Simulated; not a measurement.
**Si51Ge7B6 defect cell: relaxing cell and atoms**

Aim: for Si51Ge7B6 defect cell, 3 runs in a chain (relaxing cell and atoms).

Method: DFT PBEsol, scalar-relativistic, plane waves, PAW, and further levels as typed in the inputs.

**1. The starting structure**

Symmetry: P1, No. 1, triclinic system. The conventional cell has a = 10.867 Å, b = 10.867 Å, c = 10.867 Å, α = 90.00°, β = 90.00°, γ = 90.00°. Around B (site symmetry 1) lie 4 Si at 2.34 to 2.38 Å. B (site symmetry 1) has 3 Si at 2.34 to 2.35 Å and 1 Ge at 2.37 Å as nearest neighbours. B (site symmetry 1) has 4 Si at 2.34 to 2.37 Å as nearest neighbours. Around B (site symmetry 1) lie 3 Si at 2.34 to 2.37 Å and 1 Ge at 2.36 Å. B (site symmetry 1) has 1 Ge at 2.34 Å and 3 Si at 2.35 to 2.37 Å as nearest neighbours. Around B (site symmetry 1) lie 3 Ge at 2.34 to 2.37 Å and 1 Si at 2.36 Å. Ge (site symmetry 1) is surrounded by 4 Si at 2.33 to 2.37 Å. Around Ge (site symmetry 1) lie 2 Si at 2.35 to 2.36 Å and 2 B at 2.36 to 2.37 Å. Only part of the 64 independent sites is listed.

As a file:

```cif
data_structure
_symmetry_space_group_name_H-M 'P 1'
_symmetry_Int_Tables_number 1
_cell_length_a 10.8672
_cell_length_b 10.8672
_cell_length_c 10.8672
_cell_angle_alpha 90.000
_cell_angle_beta 90.000
_cell_angle_gamma 90.000
_cell_volume 1283.37
loop_
_atom_site_label
_atom_site_type_symbol
_atom_site_fract_x
_atom_site_fract_y
_atom_site_fract_z
_atom_site_occupancy
B1 B 0.50041 0.49970 0.00224 1
B2 B 0.74977 0.50010 0.25146 1
B3 B 0.12416 0.37446 0.87517 1
B4 B 0.37470 0.12390 0.37481 1
B5 B 0.37467 0.87556 0.62347 1
B6 B 0.99936 0.25106 0.25171 1
Ge1 Ge 0.99861 0.00059 0.49910 1
Ge2 Ge 0.87421 0.37420 0.12461 1
Ge3 Ge 0.75092 0.75066 0.00005 1
Ge4 Ge 0.12467 0.37500 0.37490 1
Ge5 Ge 0.50073 0.99942 0.49999 1
Ge6 Ge 0.12491 0.12495 0.12523 1
Ge7 Ge 0.75018 0.25123 0.49992 1
Si1 Si 0.00144 0.99972 0.99956 1
Si2 Si 0.25009 0.00033 0.25025 1
Si3 Si 0.25119 0.25105 0.00045 1
Si4 Si 0.37469 0.37491 0.12630 1
Si5 Si 0.00020 0.24879 0.74937 1
Si6 Si 0.24947 0.00106 0.74990 1
Si7 Si 0.25208 0.25060 0.50011 1
Si8 Si 0.12460 0.12589 0.62478 1
Si9 Si 0.37424 0.12552 0.87501 1
Si10 Si 0.37609 0.37493 0.62237 1
Si11 Si 0.00073 0.49827 0.00142 1
Si12 Si 0.00168 0.74961 0.24893 1
Si13 Si 0.24871 0.50080 0.24981 1
Si14 Si 0.24945 0.74978 0.00192 1
Si15 Si 0.12532 0.62569 0.12571 1
Si16 Si 0.12594 0.87598 0.37435 1
Si17 Si 0.37480 0.62430 0.37435 1
Si18 Si 0.37605 0.87454 0.12493 1
Si19 Si 0.99936 0.49945 0.50073 1
Si20 Si 0.99959 0.74956 0.75045 1
Si21 Si 0.25046 0.50073 0.75016 1
Si22 Si 0.24839 0.75058 0.50046 1
Si23 Si 0.12594 0.62422 0.62732 1
Si24 Si 0.12387 0.87567 0.87504 1
Si25 Si 0.37455 0.62575 0.87474 1
Si26 Si 0.49785 0.99893 0.00042 1
Si27 Si 0.50206 0.24864 0.24998 1
Si28 Si 0.75133 0.00056 0.24965 1
Si29 Si 0.74869 0.24836 0.99931 1
Si30 Si 0.62466 0.12293 0.12344 1
Si31 Si 0.62528 0.37462 0.37431 1
Si32 Si 0.87463 0.12425 0.37585 1
Si33 Si 0.50151 0.25191 0.75065 1
Si34 Si 0.75069 0.00135 0.75160 1
Si35 Si 0.62635 0.12612 0.62442 1
Si36 Si 0.62353 0.37581 0.87491 1
Si37 Si 0.87495 0.12418 0.87380 1
Si38 Si 0.87629 0.37543 0.62402 1
Si39 Si 0.50036 0.75028 0.25048 1
Si40 Si 0.62706 0.62497 0.12382 1
Si41 Si 0.62503 0.87441 0.37550 1
Si42 Si 0.87519 0.62532 0.37448 1
Si43 Si 0.87538 0.87453 0.12548 1
Si44 Si 0.49972 0.49897 0.50046 1
Si45 Si 0.49935 0.75133 0.75041 1
Si46 Si 0.75043 0.50009 0.74995 1
Si47 Si 0.74780 0.75112 0.49925 1
Si48 Si 0.62588 0.62441 0.62487 1
Si49 Si 0.62479 0.87404 0.87484 1
Si50 Si 0.87544 0.62462 0.87384 1
Si51 Si 0.87447 0.87523 0.62606 1
```

**2. Relaxing cell and atoms: Si51Ge7B6 defect cell, no spin**

input.yaml reads:

```yaml
crystal:
  lattice:
    - [10.8672, 0.0, 0.0]
    - [0.0, 10.8672, 0.0]
    - [0.0, 0.0, 10.8672]
  atoms:
    - { symbol: B, position: [0.5004060176, 0.4996955332, 0.0022367962] }
    - { symbol: B, position: [0.7497680248, 0.500100863, 0.2514561995] }
    - { symbol: B, position: [0.1241633241, 0.3744555758, 0.8751726325] }
    - { symbol: B, position: [0.3746964536, 0.1239024177, 0.3748114726] }
    - { symbol: B, position: [0.3746698055, 0.8755553147, 0.6234680612] }
    - { symbol: B, position: [-0.0006443049, 0.2510595103, 0.2517091164] }
    - { symbol: Ge, position: [-0.0013905878, 0.0005933888, 0.4990976444] }
    - { symbol: Ge, position: [0.8742115235, 0.3741976966, 0.1246112081] }
    - { symbol: Ge, position: [0.7509169242, 0.7506555702, 5.44245e-05] }
    - { symbol: Ge, position: [0.1246656812, 0.3750030264, 0.3749025228] }
    - { symbol: Ge, position: [0.5007297679, -0.0005811724, 0.4999942994] }
    - { symbol: Ge, position: [0.1249069976, 0.124951866, 0.1252293301] }
    - { symbol: Ge, position: [0.7501818869, 0.251228328, 0.499920057] }
    - { symbol: Si, position: [0.0014369224, -0.000281446, -0.0004396086] }
    - { symbol: Si, position: [0.2500926993, 0.0003270746, 0.2502480974] }
    - { symbol: Si, position: [0.251188865, 0.2510484237, 0.0004549842] }
    - { symbol: Si, position: [0.3746905033, 0.3749074147, 0.1263006092] }
    - { symbol: Si, position: [0.0002035981, 0.2487938263, 0.7493654619] }
    - { symbol: Si, position: [0.2494685722, 0.0010602591, 0.7499013877] }
    - { symbol: Si, position: [0.2520797508, 0.2506042214, 0.5001148473] }
    - { symbol: Si, position: [0.1245990652, 0.1258945996, 0.6247784976] }
    - { symbol: Si, position: [0.3742416414, 0.1255227959, 0.8750117402] }
    - { symbol: Si, position: [0.376094174, 0.3749322794, 0.6223685145] }
    - { symbol: Si, position: [0.0007263752, 0.4982721024, 0.0014159638] }
    - { symbol: Si, position: [0.0016760203, 0.7496070456, 0.248928241] }
    - { symbol: Si, position: [0.2487144122, 0.500803017, 0.2498140108] }
    - { symbol: Si, position: [0.249449389, 0.7497760051, 0.0019218517] }
    - { symbol: Si, position: [0.1253192352, 0.6256862181, 0.1257149105] }
    - { symbol: Si, position: [0.1259371514, 0.8759766558, 0.3743462286] }
    - { symbol: Si, position: [0.3748019841, 0.6242999482, 0.3743455874] }
    - { symbol: Si, position: [0.3760504157, 0.8745382844, 0.1249271649] }
    - { symbol: Si, position: [-0.000637539, 0.4994539506, 0.5007253367] }
    - { symbol: Si, position: [-0.0004098848, 0.7495563529, 0.7504541719] }
    - { symbol: Si, position: [0.2504605486, 0.5007291875, 0.7501571375] }
    - { symbol: Si, position: [0.2483862072, 0.750579999, 0.5004585627] }
    - { symbol: Si, position: [0.1259368905, 0.6242210794, 0.6273196478] }
    - { symbol: Si, position: [0.123865958, 0.8756689426, 0.875042288] }
    - { symbol: Si, position: [0.3745517404, 0.6257510052, 0.8747410279] }
    - { symbol: Si, position: [0.4978507603, -0.0010741299, 0.0004211371] }
    - { symbol: Si, position: [0.5020593765, 0.2486369449, 0.2499844069] }
    - { symbol: Si, position: [0.7513349653, 0.0005584422, 0.2496543536] }
    - { symbol: Si, position: [0.7486915447, 0.2483609842, -0.0006882231] }
    - { symbol: Si, position: [0.6246609895, 0.122930361, 0.1234414798] }
    - { symbol: Si, position: [0.6252794174, 0.3746236452, 0.3743054047] }
    - { symbol: Si, position: [0.8746250008, 0.1242522225, 0.3758535006] }
    - { symbol: Si, position: [0.5015090861, 0.2519081415, 0.7506531562] }
    - { symbol: Si, position: [0.75068753, 0.0013463408, 0.751599721] }
    - { symbol: Si, position: [0.6263482819, 0.1261155435, 0.6244159926] }
    - { symbol: Si, position: [0.6235279571, 0.3758071562, 0.8749136554] }
    - { symbol: Si, position: [0.8749487715, 0.1241815548, 0.8738028642] }
    - { symbol: Si, position: [0.8762902741, 0.375427986, 0.6240199567] }
    - { symbol: Si, position: [0.5003592651, 0.7502812134, 0.250480206] }
    - { symbol: Si, position: [0.6270550563, 0.6249680671, 0.1238224904] }
    - { symbol: Si, position: [0.6250336265, 0.8744052225, 0.3755047923] }
    - { symbol: Si, position: [0.8751937412, 0.625318851, 0.3744781994] }
    - { symbol: Si, position: [0.8753806673, 0.8745304623, 0.1254759822] }
    - { symbol: Si, position: [0.499723015, 0.4989708421, 0.5004587416] }
    - { symbol: Si, position: [0.4993502523, 0.7513286597, 0.7504076085] }
    - { symbol: Si, position: [0.7504303824, 0.5000932575, 0.7499453843] }
    - { symbol: Si, position: [0.7478037602, 0.7511246416, 0.499251038] }
    - { symbol: Si, position: [0.6258799524, 0.6244124424, 0.624868295] }
    - { symbol: Si, position: [0.6247937005, 0.8740443764, 0.8748419933] }
    - { symbol: Si, position: [0.8754383339, 0.6246188731, 0.8738367902] }
    - { symbol: Si, position: [0.8744725269, 0.875229882, 0.6260556556] }
scf:
  occupations: { method: gaussian, width: 0.1 }
output:
  forces: true
  stress: false
  eigenvalues: true
hamiltonian:
  xc: pbesol
relax:
  f_tol: 0.01
  max_steps: 80
  cell: { stress_tol: 0.05, fix: [a, b, angles] }
kpoints:
  mp_grid: { grid: [2, 2, 2], shift: [0.5, 0.5, 0.5] }
```

Launch:

```sh
$ dft run input.yaml --threads 8 --pin off --max-ram 20480MiB --backend cpu --events-out ev --progress --plain --runs-dir out
```

The log of the run:

```text
Warning: RAYON_NUM_THREADS=8 ignored (pool sized by the plan → 8); use --threads N
Engine: dft, x86_64-unknown-linux-gnu
Pseudopotentials: kind: paw
Pseudopotential: B, paw, valence charge 3, recommended cutoff 420 eV (normal), B.paw
Pseudopotential: Ge, paw, valence charge 14, recommended cutoff 420 eV (normal), Ge.paw
Pseudopotential: Si, paw, valence charge 4, recommended cutoff 420 eV (normal), Si.paw
Functional definition: PBEsol
  exchange = pbesol_x
  correlation = pbesol_c
Crystal: 64 atoms, lattice volume = 1283.373 Å³
Basis set: ecut = 420 eV, 25173 PW (Γ), exchange–correlation on 150×150×150 points (8 copies of the dense FFT grid, shifted against one another)
Bands: 224, of which v1, the nominal top of the filled ones, is band 160 counted from 1 (159 counted from 0)
Symmetry: 1 space group operations
Space group: P1 (ITA 1), of the structure as read, at distance tolerance 1.1e-4 Å
k-points: 4 of 8 (time reversal used)
Non-local potential: B, projectors of the file, l = 0: 2, l = 1: 2, l = 2: 1
Non-local potential: Ge, projectors of the file, l = 0: 2, l = 1: 2, l = 2: 3, l = 3: 1
Non-local potential: Si, projectors of the file, l = 0: 2, l = 1: 2, l = 2: 2
PAW form: soft (Blöchl's): semilocal exchange-correlation on the pseudo side does not see the compensation charge
PAW frozen core: B, regenerated for the run's functional, and the local potential with it (the file was generated under x = pbe(κ = 0.804, μ = 0.2195149727645171), c = pbe(β = 0.06672455060314922))
PAW frozen core: Ge, regenerated for the run's functional, and the local potential with it (the file was generated under x = pbe(κ = 0.804, μ = 0.2195149727645171), c = pbe(β = 0.06672455060314922))
PAW frozen core: Si, regenerated for the run's functional, and the local potential with it (the file was generated under x = pbe(κ = 0.804, μ = 0.2195149727645171), c = pbe(β = 0.06672455060314922))
PAW one-centre angular grid: B, 110 points (default); XC on 64 Gauss nodes
PAW one-centre angular grid: Ge, 590 points (default); XC on 64 Gauss nodes
PAW one-centre angular grid: Si, 110 points (default); XC on 64 Gauss nodes
Initial density: superposition of atomic densities (neutral atoms: chi_scale 0, normalization atom), corrected by the library's trained network
Initial wavefunctions: pseudopotential atomic-orbital guess
Functional: x = pbesol(κ = 0.804, μ = 0.12345679012345678), c = pbesol(β = 0.046)
SCF iter   1: F=—  HF=-62373.031919 eV  |F-HF|=—  |Δ(HF+E_count)|=         —  Δρ=5.10e-3  dr2=8.92e-1  ethr=1.77e-3  ⟨swp⟩=6.5  Hψ=4134  notcnv=0  defer=55
preconditioner: auto → Kerker (q_TF=auto, 2.164 Å⁻¹)  [metal: Δε(μ)=0.032 eV  Ē_g=7.729 eV  σ=0.100 eV  W_gap=0.18  n_scr=250 (ndim 8)  ℏωp=16.4 eV  f_vac=0.000  D(μ)=19.14/eV (n_scr^D=92)]
SCF iter   2: F=—  HF=-62372.901467 eV  |F-HF|=—  |Δ(HF+E_count)|=   1.30e-1  Δρ=2.75e-3  dr2=2.44e-1  ethr=2.79e-4  ⟨swp⟩=1.0  Hψ=1032  notcnv=0  defer=82
SCF iter   3: F=—  HF=-62372.859440 eV  |F-HF|=—  |Δ(HF+E_count)|=   4.20e-2  Δρ=8.06e-4  dr2=1.81e-2  ethr=7.62e-5  ⟨swp⟩=3.0  Hψ=1363  notcnv=0  defer=82
SCF iter   4: F=—  HF=-62372.859225 eV  |F-HF|=—  |Δ(HF+E_count)|=   2.15e-4  Δρ=4.12e-4  dr2=2.84e-3  ethr=5.66e-6  ⟨swp⟩=2.0  Hψ=1314  notcnv=0  defer=82
SCF iter   5: F=—  HF=-62372.857685 eV  |F-HF|=—  |Δ(HF+E_count)|=   1.54e-3  Δρ=1.70e-4  dr2=4.65e-4  ethr=8.89e-7  ⟨swp⟩=2.0  Hψ=1314  notcnv=0  defer=82
SCF iter   6: F=—  HF=-62372.857972 eV  |F-HF|=—  |Δ(HF+E_count)|=   2.87e-4  Δρ=3.85e-5  dr2=4.68e-5  ethr=1.45e-7  ⟨swp⟩=3.0  Hψ=1604  notcnv=0  defer=82
SCF iter   7: F=—  HF=-62372.857082 eV  |F-HF|=—  |Δ(HF+E_count)|=   8.90e-4  Δρ=1.27e-5  dr2=7.07e-6  ethr=1.46e-8  ⟨swp⟩=2.0  Hψ=1172  notcnv=0  defer=84
SCF iter   8: F=—  HF=-62372.857082 eV  |F-HF|=—  |Δ(HF+E_count)|=   3.53e-8  Δρ=4.71e-6  dr2=1.79e-6  ethr=2.21e-9  ⟨swp⟩=2.0  Hψ=1315  notcnv=0  defer=84
SCF iter   9: F=—  HF=-62372.857082 eV  |F-HF|=—  |Δ(HF+E_count)|=   5.16e-8  Δρ=3.11e-6  dr2=2.08e-7  ethr=5.58e-10  ⟨swp⟩=2.0  Hψ=1314  notcnv=0  defer=84
[... 125 lines left out ...]
    - { symbol: Ge, position: [0.7503959913776559, 0.2527089480265744, 0.49493161826820753] }
    - { symbol: Si, position: [0.003723297132188743, 0.003215366687159918, 0.00212746235772596] }
    - { symbol: Si, position: [0.26261029012321047, 0.01811630635556609, 0.2630952327563242] }
    - { symbol: Si, position: [0.23939086194992976, 0.2687849677076398, -0.011011405274895945] }
    - { symbol: Si, position: [0.3883902098621452, 0.38425718573601125, 0.11132619177473528] }
    - { symbol: Si, position: [0.019769279978496573, 0.2637562867825838, 0.7643053425404002] }
    - { symbol: Si, position: [0.2648371155303855, -0.013846251357955528, 0.7357579285823995] }
    - { symbol: Si, position: [0.26455324145896114, 0.23493021005413034, 0.48535202916197484] }
    - { symbol: Si, position: [0.13405814106217367, 0.12875118028398047, 0.6286587759691169] }
    - { symbol: Si, position: [0.36674262369667165, 0.12778432509444074, 0.8742118577090726] }
    - { symbol: Si, position: [0.36975181646241223, 0.37350169590582155, 0.6234354045135081] }
    - { symbol: Si, position: [0.013324198437107774, 0.48205430568752333, -0.00915139794831375] }
    - { symbol: Si, position: [-0.0006692920116160111, 0.744716905637286, 0.25265196963798997] }
    - { symbol: Si, position: [0.25336149954928905, 0.4968555009432678, 0.24710943353634146] }
    - { symbol: Si, position: [0.256340641038676, 0.7462222310488914, -0.00033958579775752453] }
    - { symbol: Si, position: [0.12389931659003142, 0.6205281617643778, 0.1210296686062268] }
    - { symbol: Si, position: [0.13335336659571806, 0.8742460699199586, 0.3749808961182193] }
    - { symbol: Si, position: [0.37312782038407777, 0.6281014321573107, 0.37782316099822666] }
    - { symbol: Si, position: [0.37440044628892855, 0.8768320695091465, 0.13089346715740763] }
    - { symbol: Si, position: [-0.0017638074992796118, 0.5020702332733407, 0.4949926686617843] }
    - { symbol: Si, position: [0.0018932843219847644, 0.7489812385408692, 0.7497036738219325] }
    - { symbol: Si, position: [0.24086387988841637, 0.4872430137559569, 0.7676070688170991] }
    - { symbol: Si, position: [0.26340473120278113, 0.763096979578087, 0.5162691405650075] }
    - { symbol: Si, position: [0.13139775295741066, 0.6223554684337029, 0.6258834326992788] }
    - { symbol: Si, position: [0.13066281800678636, 0.8758395344510521, 0.873632784394457] }
    - { symbol: Si, position: [0.38934699912988013, 0.6089787491756091, 0.8867095967292363] }
    - { symbol: Si, position: [0.4969189453728397, 0.0022181384788788746, -0.0006885864683535994] }
    - { symbol: Si, position: [0.4856286045337795, 0.24255288638947997, 0.2608167384808152] }
    - { symbol: Si, position: [0.7519195291315104, 0.003779864216953467, 0.2518034327507263] }
    - { symbol: Si, position: [0.7474680936764735, 0.2555864138625679, 0.003754794368426386] }
    - { symbol: Si, position: [0.6212161638196618, 0.1285779795029181, 0.12884893721161636] }
    - { symbol: Si, position: [0.6322520253562174, 0.3858179324310437, 0.3561238216715936] }
    - { symbol: Si, position: [0.8879842079539977, 0.14123240145152807, 0.3570055934053211] }
    - { symbol: Si, position: [0.5004650801103246, 0.25350061259847634, 0.7541359889645101] }
    - { symbol: Si, position: [0.7492099268994722, 0.001731653708488214, 0.7491086563855609] }
    - { symbol: Si, position: [0.6187763323638262, 0.12384900682516066, 0.6215669391014075] }
    - { symbol: Si, position: [0.6115080833095337, 0.389512547853914, 0.8930238474106639] }
    - { symbol: Si, position: [0.8779297688112965, 0.13241944298331232, 0.8746471453336364] }
    - { symbol: Si, position: [0.8793701974361547, 0.37632959736927674, 0.6318589350081993] }
    - { symbol: Si, position: [0.5067327553708364, 0.7428745751051788, 0.2445773686244864] }
    - { symbol: Si, position: [0.6241277552317895, 0.5909420741495605, 0.1264065483172709] }
    - { symbol: Si, position: [0.6208726662785722, 0.8778912590606462, 0.37601263317205025] }
    - { symbol: Si, position: [0.856973792627113, 0.6077462731691246, 0.3574055574686078] }
    - { symbol: Si, position: [0.8755879343012825, 0.8739532706961219, 0.1255176774675763] }
    - { symbol: Si, position: [0.5013978270070638, 0.4978037554269354, 0.4975775257524122] }
    - { symbol: Si, position: [0.4803531230718156, 0.7597956547922183, 0.7392680988181294] }
    - { symbol: Si, position: [0.7441147737891322, 0.5003255713965281, 0.7543256305145165] }
    - { symbol: Si, position: [0.7485394413563269, 0.7461251059793618, 0.4938997497179447] }
    - { symbol: Si, position: [0.6196078990828271, 0.6294831411516686, 0.6268886086028426] }
    - { symbol: Si, position: [0.6190615034580703, 0.8722233364485331, 0.8708043372057008] }
    - { symbol: Si, position: [0.8809535938822323, 0.6175491774383675, 0.87807588466203] }
    - { symbol: Si, position: [0.8731917521058364, 0.872602192846037, 0.6221678578157025] }
```

Run time: 3.5 min. Hardware: 8 threads of Intel Xeon Platinum 8259CL at 2.50GHz (Skylake/Cascade Lake), shared host; peak memory 5.2 GiB.

The steps of the relaxation:

```csv
step,energy from step 1 (eV/cell),largest force component (eV/Å),pressure (GPa),volume (Å³)
1,0.0000,2.4755,-3.77,1283.37
2,-6.1484,1.3199,-3.01,1245.57
3,-7.8034,0.4247,-2.93,1233.66
4,-8.0153,0.1953,-2.25,1222.15
5,-8.0133,0.1852,-2.33,1223.42
6,-8.0348,0.0135,-2.31,1223.26
7,-8.0350,0.0061,-2.31,1223.23
8,-8.0265,0.0060,-2.32,1223.23
```

Step 1 is the start. Step 8 repeats the geometry before it on a plane-wave basis chosen anew for that cell, so its energy need not be comparable with the rows above. Step 5 was tried and not accepted.

|  | before | after | change |
| --- | --- | --- | --- |
| a (Å) | 10.867 | 10.867 | 0.0 % |
| b (Å) | 10.867 | 10.867 | 0.0 % |
| c (Å) | 10.867 | 10.358 | -4.7 % |
| volume (Å³/atom) | 20.05 | 19.11 | -4.7 % |
| shortest distance (Å) | 2.317 | 2.026 | -12.6 % |
| space group (0.01 Å) | P1 | P1 | same |

(Part 1 of 3 ends here.)
